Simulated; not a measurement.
# Na: a trial structure relaxed, part 2 of 3

Where does Na go from the start given, F type (C2/m, No. 12)?

DFT PBE, scalar-relativistic, plane waves, PAW. Earlier steps stand in the parts before.

## (4) A loose first relaxation

File input.yaml:

```yaml
crystal:
  lattice:
    - [3.8279527325, -1.6838299528, 0.0]
    - [3.8279527325, 1.6838299528, 0.0]
    - [-3.2987533661, 0.0, 11.448070024]
  atoms:
    - { symbol: Na, position: [0.1934653486, 0.1934653486, 0.1244531385] }
    - { symbol: Na, position: [0.8065346514, 0.8065346514, 0.8755468615] }
    - { symbol: Na, position: [0.4181031808, 0.4181031808, 0.6243421353] }
    - { symbol: Na, position: [0.5818968192, 0.5818968192, 0.3756578647] }
basis:
  ecutwfc: 420
kpoints:
  mp_grid: { grid: [6, 6, 2] }
hamiltonian:
  xc: pbe
scf:
  occupations: { method: gaussian, width: 0.1 }
  lower_state_search: "off"
output:
  forces: true
  stress: true
  eigenvalues: true
relax:
  adjacent_minimum: "off"
  f_tol: 0.04
  max_steps: 70
  cell: { stress_tol: 0.4 }
```

Output:

```text
Warning: RAYON_NUM_THREADS=1 ignored (pool sized by the plan → 1); use --threads N
Engine: dft, aarch64-unknown-linux-gnu
Pseudopotentials: kind: paw
Pseudopotential: Na, paw, valence charge 9, recommended cutoff 420 eV (normal), Na.paw
Functional definition: PBE
  parameter kappa = 0.804
  parameter beta = 0.06672455060314922
  exchange = pbe_x(kappa = kappa, mu = beta*pi^2/3)
  correlation = pbe_c(beta = beta)
Crystal: 4 atoms, lattice volume = 147.580 Å³
Basis set: ecut = 420 eV, 2873 PW (Γ), exchange–correlation on 60×60×160 points (8 copies of the dense FFT grid, shifted against one another)
Bands: 22, of which v1, the nominal top of the filled ones, is band 18 counted from 1 (17 counted from 0)
Symmetry: 4 space group operations
Space group: C2/m (ITA 12), of the structure as read, at distance tolerance 5.3e-5 Å
k-points: 26 of 72
Non-local potential: Na, projectors of the file, l = 0: 3, l = 1: 2, l = 2: 1
PAW form: soft (Blöchl's): semilocal exchange-correlation on the pseudo side does not see the compensation charge
PAW one-centre angular grid: Na, 110 points (default); XC on 64 Gauss nodes
Initial density: superposition of atomic densities (neutral atoms: chi_scale 0, normalization atom), corrected by the library's trained network
Initial wavefunctions: pseudopotential atomic-orbital guess
Functional: x = pbe(κ = 0.804, μ = 0.2195149727645171), c = pbe(β = 0.06672455060314922)
SCF iter   1: F=—  HF=-5945.570431 eV  |F-HF|=—  |Δ(HF+E_count)|=         —  Δρ=5.77e-4  dr2=4.62e-4  ethr=1.77e-3  ⟨swp⟩=4.6  Hψ=2245  notcnv=0
preconditioner: auto → Kerker (q_TF=auto, 2.157 Å⁻¹)  [metal: Δε(μ)=0.012 eV  Ē_g=3.311 eV  σ=0.100 eV  W_gap=0.07  n_scr=24 (ndim 8)  ℏωp=6.1 eV  f_vac=0.000  D(μ)=2.37/eV (n_scr^D=8)]
SCF iter   2: F=—  HF=-5945.569050 eV  |F-HF|=—  |Δ(HF+E_count)|=   1.38e-3  Δρ=2.87e-4  dr2=2.12e-4  ethr=1.28e-6  ⟨swp⟩=2.2  Hψ=1234  notcnv=0
SCF iter   3: F=—  HF=-5945.569124 eV  |F-HF|=—  |Δ(HF+E_count)|=   7.42e-5  Δρ=1.84e-4  dr2=1.13e-4  ethr=5.88e-7  ⟨swp⟩=1.0  Hψ=564  notcnv=0
SCF iter   4: F=—  HF=-5945.569159 eV  |F-HF|=—  |Δ(HF+E_count)|=   3.49e-5  Δρ=7.37e-5  dr2=1.04e-5  ethr=3.14e-7  ⟨swp⟩=1.8  Hψ=619  notcnv=0
SCF iter   5: F=—  HF=-5945.569138 eV  |F-HF|=—  |Δ(HF+E_count)|=   2.15e-5  Δρ=1.34e-5  dr2=1.35e-7  ethr=2.88e-8  ⟨swp⟩=2.0  Hψ=932  notcnv=0
SCF iter   6: F=-5945.569138 eV  HF=-5945.569138 eV  |F-HF|=4.06e-9  |Δ(HF+E_count)|=   4.46e-9  Δρ=4.35e-6  dr2=1.84e-8  ethr=2.78e-10  ⟨swp⟩=5.6  Hψ=2280  notcnv=0
SCF 1 converged in 6 iterations: F = -5945.569138 eV  dr2 = 1.84e-8
relax step   1: F+E_penalty+E_count = -5945.56913768 eV  Δ(F+E_penalty+E_count) = +0.000e0 eV  max|allowed force component| = 1.178e-2 eV/Å  Δτ_max = 0.0000 Å  P = +0.139 GPa  Ω = 147.580 Å³  (6 SCF iters, dr2 threshold 1.00e-7 eV, accepted)
Crystal: 4 atoms, lattice volume = 147.757 Å³
Basis set: ecut = 420 eV, 2881 PW (Γ), exchange–correlation on 60×60×160 points (8 copies of the dense FFT grid, shifted against one another)
Initial density: handed on by an earlier stage of this run
Initial wavefunctions: those handed on with the density
iter 1 solved again at ethr=1.11e-7 eV; its pass at ethr=3.10e-3 eV (dr2=4.00e-5 eV) is discarded
SCF iter   1: F=—  HF=-5945.588479 eV  |F-HF|=—  |Δ(HF+E_count)|=         —  Δρ=9.04e-5  dr2=2.76e-5  ethr=1.11e-7  ⟨swp⟩=2.4  Hψ=3337  notcnv=0
preconditioner: auto → Resta (q_TF=auto, 2.156 Å⁻¹)  ε∞=4.4  [insulator: Δε(μ)=0.106 eV  Ē_g=3.301 eV  σ=0.100 eV  W_gap=0.50  n_scr=24 (ndim 8)  ℏωp=6.1 eV  f_vac=0.000  D(μ)=2.40/eV (n_scr^D=8)  ε∞_Penn≈4.4]
SCF iter   2: F=—  HF=-5945.588479 eV  |F-HF|=—  |Δ(HF+E_count)|=   8.06e-7  Δρ=6.19e-5  dr2=1.28e-5  ethr=7.67e-8  ⟨swp⟩=1.0  Hψ=572  notcnv=0
SCF iter   3: F=-5945.588482 eV  HF=-5945.588482 eV  |F-HF|=8.91e-9  |Δ(HF+E_count)|=   3.04e-6  Δρ=1.01e-5  dr2=3.78e-7  ethr=1.11e-9  ⟨swp⟩=3.5  Hψ=2321  notcnv=0
SCF 2 converged in 3 iterations: F = -5945.588482 eV  dr2 = 3.78e-7
relax step   2: F+E_penalty+E_count = -5945.58848170 eV  Δ(F+E_penalty+E_count) = -1.934e-2 eV  max|allowed force component| = 8.115e-3 eV/Å  Δτ_max = 0.0061 Å  P = +0.105 GPa  Ω = 147.757 Å³  energy of the carried Pulay correction = +1.532e-8 eV  (3 SCF iters, dr2 threshold 4.00e-7 eV, accepted)
Crystal: 4 atoms, lattice volume = 147.745 Å³
Basis set: ecut = 420 eV, 2899 PW (Γ), exchange–correlation on 60×60×160 points (8 copies of the dense FFT grid, shifted against one another)
iter 1 solved again at ethr=1.16e-6 eV; its pass at ethr=3.10e-3 eV (dr2=4.19e-4 eV) is discarded
SCF iter   1: F=—  HF=-5945.625365 eV  |F-HF|=—  |Δ(HF+E_count)|=         —  Δρ=3.28e-4  dr2=3.42e-4  ethr=1.16e-6  ⟨swp⟩=2.3  Hψ=3397  notcnv=0
preconditioner: auto → Kerker (q_TF=auto, 2.156 Å⁻¹)  [metal: Δε(μ)=0.091 eV  Ē_g=3.280 eV  σ=0.100 eV  W_gap=0.48  n_scr=26 (ndim 8)  ℏωp=6.1 eV  f_vac=0.000  D(μ)=2.27/eV (n_scr^D=6)]
SCF iter   2: F=—  HF=-5945.625524 eV  |F-HF|=—  |Δ(HF+E_count)|=   1.59e-4  Δρ=2.48e-4  dr2=2.02e-4  ethr=9.51e-7  ⟨swp⟩=1.0  Hψ=572  notcnv=0
SCF iter   3: F=—  HF=-5945.625570 eV  |F-HF|=—  |Δ(HF+E_count)|=   4.61e-5  Δρ=9.61e-5  dr2=3.22e-5  ethr=5.61e-7  ⟨swp⟩=1.5  Hψ=589  notcnv=0
SCF iter   4: F=-5945.625576 eV  HF=-5945.625576 eV  |F-HF|=1.14e-7  |Δ(HF+E_count)|=   6.03e-6  Δρ=9.74e-6  dr2=1.50e-7  ethr=1.11e-9  ⟨swp⟩=3.9  Hψ=2491  notcnv=0
SCF 3 converged in 4 iterations: F = -5945.625576 eV  dr2 = 1.50e-7
relax step   3: F+E_penalty+E_count = -5945.62557625 eV  Δ(F+E_penalty+E_count) = -3.709e-2 eV  max|allowed force component| = 3.526e-3 eV/Å  Δτ_max = 0.0317 Å  P = +0.055 GPa  Ω = 147.745 Å³  energy of the carried Pulay correction = +5.113e-6 eV  (4 SCF iters, dr2 threshold 4.00e-7 eV, accepted)
Crystal: 4 atoms, lattice volume = 147.295 Å³
Basis set: ecut = 420 eV, 2905 PW (Γ), exchange–correlation on 60×60×160 points (8 copies of the dense FFT grid, shifted against one another)
iter 1 solved again at ethr=1.14e-6 eV; its pass at ethr=3.10e-3 eV (dr2=4.09e-4 eV) is discarded
SCF iter   1: F=—  HF=-5945.628991 eV  |F-HF|=—  |Δ(HF+E_count)|=         —  Δρ=3.34e-4  dr2=3.29e-4  ethr=1.14e-6  ⟨swp⟩=2.3  Hψ=3427  notcnv=0
preconditioner: auto → Kerker (q_TF=auto, 2.157 Å⁻¹)  [metal: Δε(μ)=0.098 eV  Ē_g=3.243 eV  σ=0.100 eV  W_gap=0.48  n_scr=28 (ndim 8)  ℏωp=6.1 eV  f_vac=0.000  D(μ)=2.19/eV (n_scr^D=6)]
SCF iter   2: F=—  HF=-5945.629041 eV  |F-HF|=—  |Δ(HF+E_count)|=   5.03e-5  Δρ=2.50e-4  dr2=1.91e-4  ethr=9.14e-7  ⟨swp⟩=1.0  Hψ=572  notcnv=0
SCF iter   3: F=—  HF=-5945.629095 eV  |F-HF|=—  |Δ(HF+E_count)|=   5.33e-5  Δρ=9.42e-5  dr2=2.71e-5  ethr=5.31e-7  ⟨swp⟩=1.8  Hψ=615  notcnv=0
SCF iter   4: F=—  HF=-5945.629330 eV  |F-HF|=—  |Δ(HF+E_count)|=   2.35e-4  Δρ=1.91e-5  dr2=4.23e-7  ethr=7.52e-8  ⟨swp⟩=1.8  Hψ=638  notcnv=0
SCF iter   5: F=—  HF=-5945.629330 eV  |F-HF|=—  |Δ(HF+E_count)|=   7.41e-7  Δρ=5.68e-6  dr2=8.92e-8  ethr=1.17e-9  ⟨swp⟩=2.0  Hψ=921  notcnv=0
SCF iter   6: F=—  HF=-5945.629330 eV  |F-HF|=—  |Δ(HF+E_count)|=   4.10e-8  Δρ=1.81e-6  dr2=1.00e-8  ethr=2.48e-10  ⟨swp⟩=1.9  Hψ=661  notcnv=0
SCF iter   7: F=-5945.629330 eV  HF=-5945.629330 eV  |F-HF|=2.25e-10  |Δ(HF+E_count)|=   3.45e-9  Δρ=4.55e-7  dr2=3.37e-10  ethr=7.11e-12  ⟨swp⟩=3.8  Hψ=1673  notcnv=0
SCF 4 converged in 7 iterations: F = -5945.629330 eV  dr2 = 3.37e-10
relax step   4: F+E_penalty+E_count = -5945.62933036 eV  Δ(F+E_penalty+E_count) = -3.754e-3 eV  max|allowed force component| = 5.798e-3 eV/Å  Δτ_max = 0.0410 Å  P = +0.058 GPa  Ω = 147.295 Å³  energy of the carried Pulay correction = +1.348e-5 eV  (7 SCF iters, accepted)
Crystal: 4 atoms, lattice volume = 150.927 Å³
Basis set: ecut = 420 eV, 2971 PW (Γ), exchange–correlation on 60×60×160 points (8 copies of the dense FFT grid, shifted against one another)
iter 1 solved again at ethr=2.43e-6 eV; its pass at ethr=3.10e-3 eV (dr2=8.74e-4 eV) is discarded
SCF iter   1: F=—  HF=-5945.634279 eV  |F-HF|=—  |Δ(HF+E_count)|=         —  Δρ=3.11e-4  dr2=8.50e-4  ethr=2.43e-6  ⟨swp⟩=2.2  Hψ=3415  notcnv=0
preconditioner: auto → Kerker (q_TF=auto, 2.149 Å⁻¹)  [metal: Δε(μ)=0.118 eV  Ē_g=3.221 eV  σ=0.100 eV  W_gap=0.46  n_scr=32 (ndim 8)  ℏωp=6.0 eV  f_vac=0.000  D(μ)=2.51/eV (n_scr^D=6)]
SCF iter   2: F=—  HF=-5945.634286 eV  |F-HF|=—  |Δ(HF+E_count)|=   6.94e-6  Δρ=2.28e-4  dr2=4.67e-4  ethr=2.36e-6  ⟨swp⟩=1.0  Hψ=572  notcnv=0
SCF iter   3: F=—  HF=-5945.634292 eV  |F-HF|=—  |Δ(HF+E_count)|=   6.05e-6  Δρ=7.76e-5  dr2=4.38e-5  ethr=1.30e-6  ⟨swp⟩=1.1  Hψ=574  notcnv=0
SCF iter   4: F=—  HF=-5945.634419 eV  |F-HF|=—  |Δ(HF+E_count)|=   1.27e-4  Δρ=1.93e-5  dr2=1.76e-6  ethr=1.22e-7  ⟨swp⟩=1.1  Hψ=574  notcnv=0
SCF iter   5: F=-5945.634419 eV  HF=-5945.634419 eV  |F-HF|=2.25e-7  |Δ(HF+E_count)|=   5.15e-8  Δρ=8.26e-6  dr2=3.20e-7  ethr=1.11e-9  ⟨swp⟩=5.6  Hψ=2360  notcnv=0
SCF 5 converged in 5 iterations: F = -5945.634419 eV  dr2 = 3.20e-7
relax step   5: F+E_penalty+E_count = -5945.63441920 eV  Δ(F+E_penalty+E_count) = -5.089e-3 eV  max|allowed force component| = 1.168e-2 eV/Å  Δτ_max = 0.0583 Å  P = -0.126 GPa  Ω = 150.927 Å³  energy of the carried Pulay correction = -2.372e-5 eV  (5 SCF iters, dr2 threshold 4.00e-7 eV, accepted)
Basis set: ecut = 420 eV, 2971 PW (Γ), exchange–correlation on 54×54×180 points (8 copies of the dense FFT grid, shifted against one another)
Initial wavefunctions: pseudopotential atomic-orbital guess (no wavefunctions were taken with the density)
iter 1 solved again at ethr=1.35e-7 eV; its pass at ethr=3.10e-3 eV (dr2=4.86e-5 eV) is discarded
SCF iter   1: F=—  HF=-5945.630569 eV  |F-HF|=—  |Δ(HF+E_count)|=         —  Δρ=4.55e-4  dr2=8.37e-6  ethr=1.35e-7  ⟨swp⟩=2.8  Hψ=3542  notcnv=0
SCF iter   2: F=—  HF=-5945.633727 eV  |F-HF|=—  |Δ(HF+E_count)|=   3.16e-3  Δρ=2.29e-4  dr2=2.00e-6  ethr=2.32e-8  ⟨swp⟩=2.0  Hψ=1000  notcnv=0
SCF iter   3: F=—  HF=-5945.634649 eV  |F-HF|=—  |Δ(HF+E_count)|=   9.23e-4  Δρ=2.61e-5  dr2=1.22e-7  ethr=5.54e-9  ⟨swp⟩=2.0  Hψ=1046  notcnv=0
SCF iter   4: F=—  HF=-5945.634660 eV  |F-HF|=—  |Δ(HF+E_count)|=   1.03e-5  Δρ=3.03e-6  dr2=3.82e-8  ethr=3.38e-10  ⟨swp⟩=2.0  Hψ=940  notcnv=0
SCF iter   5: F=-5945.634660 eV  HF=-5945.634660 eV  |F-HF|=9.84e-10  |Δ(HF+E_count)|=   7.05e-9  Δρ=8.83e-7  dr2=1.03e-9  ethr=7.11e-12  ⟨swp⟩=3.0  Hψ=2130  notcnv=0
SCF 6 converged in 5 iterations: F = -5945.634660 eV  dr2 = 1.03e-9
relax step   6: F+E_penalty+E_count = -5945.63465983 eV  Δ(F+E_penalty+E_count) = -2.406e-4 eV  max|allowed force component| = 1.165e-2 eV/Å  Δτ_max = 0.0000 Å  P = -0.111 GPa  Ω = 150.927 Å³  stress off target by 3.75e-1 GPa  SCF on the basis re-selected at this cell (its energy is not comparable with the rows above)  (5 SCF iters)
basis re-selected at this cell: Δ(F+E_penalty+E_count) = -2.406e-4 eV, ΔP = +0.016 GPa vs the last step (what re-selecting the basis moved, of the pressure what is left beyond the Pulay correction that the steps carried, after the strain that the cell walked since its last selection, with what the two solves' SCF thresholds leave and, on support functions, any second-order correction that the steps lacked; it is no measure of the basis error at this ecutwfc). The dense FFT grid was sized anew with the basis: this SCF ran on 27×27×90 points, the steps before it on 30×30×80, so part of this shift can come from that change (see relax.cell in the input reference). This SCF's stress stands 3.75e-1 GPa from its target on what of the cell is left free (relax.cell.stress_tol is 4.00e-1 GPa) and its largest allowed force component is 1.17e-2 eV/Å (relax.f_tol is 4.00e-2 eV/Å): within both
SCF converged after 5 iterations
Free energy (F): -5945.634660 eV
Harris-Foulkes:  -5945.634660 eV  (|F-HF|=9.84e-10)
Internal energy: -5945.622122 eV  (E = F + TS)
E sigma→0 (E₀):  -5945.628391 eV
Entropy (-TS):   -0.012538 eV (-3.135 meV/atom)
Fermi energy:    1.591683 eV
--- Per-component energies (eV) ---
  E_band       = -967.517348
  E_kinetic    = 480.531634
  E_local      = -5794.017212  (includes V_loc(G=0)·N_el)
  E_nonlocal   = 460.390267
  E_hartree    = 2121.121286
  E_xc         = -153.303189
  E_vxc        = -196.970172  (∫ρ·V_xc dr)
  E_paw        = -1052.657375  (= ΣΔE_a)
  E_vpaw       = -159.694028  (= ΣTr[D̂ρ^β])
  E_aug_tail   = -0.000129  (compensation charges beyond the density's cutoff)
  E_ewald      = -2007.687404
  E_smearing   = -0.012538  (= −TS)
  E_closure    = -0.000000  (closes the sum)
  Σ components = -5945.634660   (vs F -5945.634660, Δ=0.00e0)
--- Forces (eV/Å), atoms counted from 1 ---
  atom   1  Na     0.00377088     0.00000000    -0.01165208
  atom   2  Na    -0.00377088    -0.00000000     0.01165208
  atom   3  Na    -0.00273865    -0.00000000    -0.00028145
  atom   4  Na     0.00273865     0.00000000     0.00028145
  max |Σ_I F_I| component: 0.00e0 eV/Å
--- Stress (GPa, compression-positive) ---
       -0.350245      -0.000000      -0.121873
       -0.000000      -0.207554      -0.000000
       -0.121873      -0.000000       0.225988
  P = ⅓ Tr σ = -0.1106 GPa (-1.106 kbar)
--- Band table (eV; the first three rows and the last of 26) ---
  k-point 0: bands = ["-51.3489", "-51.3480", "-51.3419", "-51.3410", "-23.2854", "-23.2687", "-23.2674", "-23.2587", "-23.2582", "-23.2565", "-23.2555", "-23.2515", "-23.2502", "-23.2499", "-23.2490", "-23.2476", "-1.5735", "-0.5309", "-0.5202", "2.3163", "2.7436", "7.3747"]
  k-point 1: bands = ["-51.3489", "-51.3480", "-51.3419", "-51.3410", "-23.2819", "-23.2785", "-23.2586", "-23.2582", "-23.2581", "-23.2566", "-23.2558", "-23.2529", "-23.2512", "-23.2501", "-23.2490", "-23.2477", "-1.3141", "-1.3050", "0.7529", "0.7591", "4.7492", "4.7548"]
  k-point 2: bands = ["-51.3485", "-51.3478", "-51.3416", "-51.3407", "-23.2826", "-23.2704", "-23.2692", "-23.2641", "-23.2622", "-23.2601", "-23.2571", "-23.2565", "-23.2555", "-23.2522", "-23.2507", "-23.2489", "-1.1500", "-0.2320", "0.0115", "2.5964", "3.2515", "7.3558"]
  k-point 25: bands = ["-51.3479", "-51.3477", "-51.3409", "-51.3408", "-23.2816", "-23.2804", "-23.2730", "-23.2700", "-23.2666", "-23.2655", "-23.2625", "-23.2596", "-23.2561", "-23.2555", "-23.2541", "-23.2511", "1.6101", "1.6152", "2.1641", "2.5141", "2.6827", "3.1590"]
--- Relaxed structure (5 steps of the walk, 5 accepted, 1 SCFs on fresh bases) ---
  F+E_penalty+E_count = -5945.63465983 eV   max|allowed force component| = 1.165e-2 eV/Å   (the final SCF, on the basis selected at the relaxed cell)
  cell:  # Å, volume = 150.9265 Å³
    - [3.4498292327267515, -1.805173536975718, 0.08151387735713746]
    - [3.4498292327267515, 1.805173536975718, 0.08151387735713751]
    - [-2.7291244035796867, 1.3741374841174905e-16, 12.05318402102926]
  atoms:
    - { symbol: Na, position: [0.198390343440622, 0.198390343440622, 0.12600978194911844] }
    - { symbol: Na, position: [0.8016096565593779, 0.8016096565593778, 0.8739902180508813] }
    - { symbol: Na, position: [0.4004422228440877, 0.40044222284408765, 0.6246361620999824] }
    - { symbol: Na, position: [0.5995577771559124, 0.5995577771559123, 0.37536383790001754] }
```

Run time: 20 s. Hardware: 1 thread of an Arm CPU, shared host; peak memory 0.39 GiB.

Step by step:

```
step  E - E(step 1) (eV/cell)  largest force component (eV/Å)  pressure (GPa)  volume (Å³)
   1                   0.0000                          0.0118            0.14       147.58
   2                  -0.0193                          0.0081            0.10       147.76
   3                  -0.0564                          0.0035            0.06       147.75
   4                  -0.0602                          0.0058            0.06       147.30
   5                  -0.0653                          0.0117           -0.13       150.93
   6                  -0.0655                          0.0117           -0.11       150.93
```

Step 1 is the start. Step 6 repeats the geometry before it on a plane-wave basis chosen anew for that cell, so its energy need not be comparable with the rows above.

Lengths and angles in the start's conventional setting:

|  | before | after | change |
| --- | --- | --- | --- |
| a (Å) | 7.656 | 6.902 | -9.9 % |
| b (Å) | 3.368 | 3.610 | +7.2 % |
| c (Å) | 11.914 | 12.358 | +3.7 % |
| β (°) | 106.07 | 101.40 | -4.4 % |
| volume (Å³/atom) | 36.89 | 37.73 | +2.3 % |
| shortest distance (Å) | 3.368 | 3.610 | +7.2 % |
| space group (0.01 Å) | C2/m | C2/m | same |

Forces and stress were held to the start's 4 operations: a distortion of lower symmetry was not tested.

(Part 2 of 3 ends here.)
